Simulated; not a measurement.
Here is a calculation.

The input input.yaml:

```yaml
crystal:
  lattice:
    - [4.19923, 0.11117, 0.16817]
    - [1.916, 3.89132, 0.12568]
    - [1.76085, 1.25259, 6.37266]
  atoms:
    - { symbol: H, position: [0.89145, 0.68202, 0.62796] }
    - { symbol: Pb, position: [0.14426, 0.92872, 0.88352] }
    - { symbol: "N", position: [0.2567, 0.28861, 0.30171] }
    - { symbol: O, position: [0.83108, 0.65056, 0.78405] }
    - { symbol: O, position: [0.38694, 0.2238, 0.11295] }
    - { symbol: O, position: [0.31104, 0.03576, 0.45856] }
    - { symbol: O, position: [0.07726, 0.60633, 0.32275] }
hamiltonian:
  xc: pbe
  pseudopotentials: { kind: paw, paw: { folder: soft_1 } }
kpoints:
  mp_grid: { grid: [5, 5, 3] }
scf:
  occupations: { method: fermi_dirac, width: 0.05 }
output:
  forces: true
  stress: true
  eigenvalues: true
relax:
  f_tol: 0.01
  max_steps: 40
  cell: { stress_tol: 0.05, p_target: 20.0 }
```

Potentials or basis: built-in PAW soft_1.

Command:

```bash
$ dft run input.yaml --threads 8 --pin off --max-ram 20480MiB --backend cpu --events-out ev --progress --plain --runs-dir out
```

Question: Predict the relaxed cell.

Answer: a = 3.275 Å, b = 3.275 Å, c = 6.664 Å, α = 74.78°, β = 75.79°, γ = 87.99°.

Question: Predict the space group after relaxing (to 0.05 Å).

Answer: Cm (No. 8).

Question: What does it give for the band gap on the k mesh?

Answer: 2.63 eV, indirect (least direct gap 2.81 eV).

Question: Predict the relaxed volume.

Answer: 9.55 Å³/atom.

Forces on the atoms (eV/Å):
```
H    0.000 -0.001  0.004
Pb   0.000  0.000 -0.001
N   -0.001  0.001  0.002
O    0.000  0.000 -0.007
O    0.001 -0.001 -0.001
O   -0.001  0.001  0.001
O    0.000  0.001  0.000
```

Caveat: the volume moved by over 15 %; odd divisions of the mesh miss points on the zone boundary, where band edges often lie, so the gap on the mesh can be too wide; the plane-wave basis is chosen anew once the cell has moved, so the energies of steps on either side of that aren't comparable; the pressure holds a Pulay correction of +0.6 GPa for the finite cutoff; spin-orbit coupling is left out, which as a rule narrows the gap of such compounds by several tenths of an eV. A k mesh can miss the band edges.

Time and hardware: the PBE cell relaxation behind this (7 atoms in its input) took 43 s (wall time) on 8 threads of Intel Xeon Platinum 8259CL (Skylake/Cascade Lake), with a peak memory of 0.67 GiB. The host was shared, so the time is rough. The program was a development build.
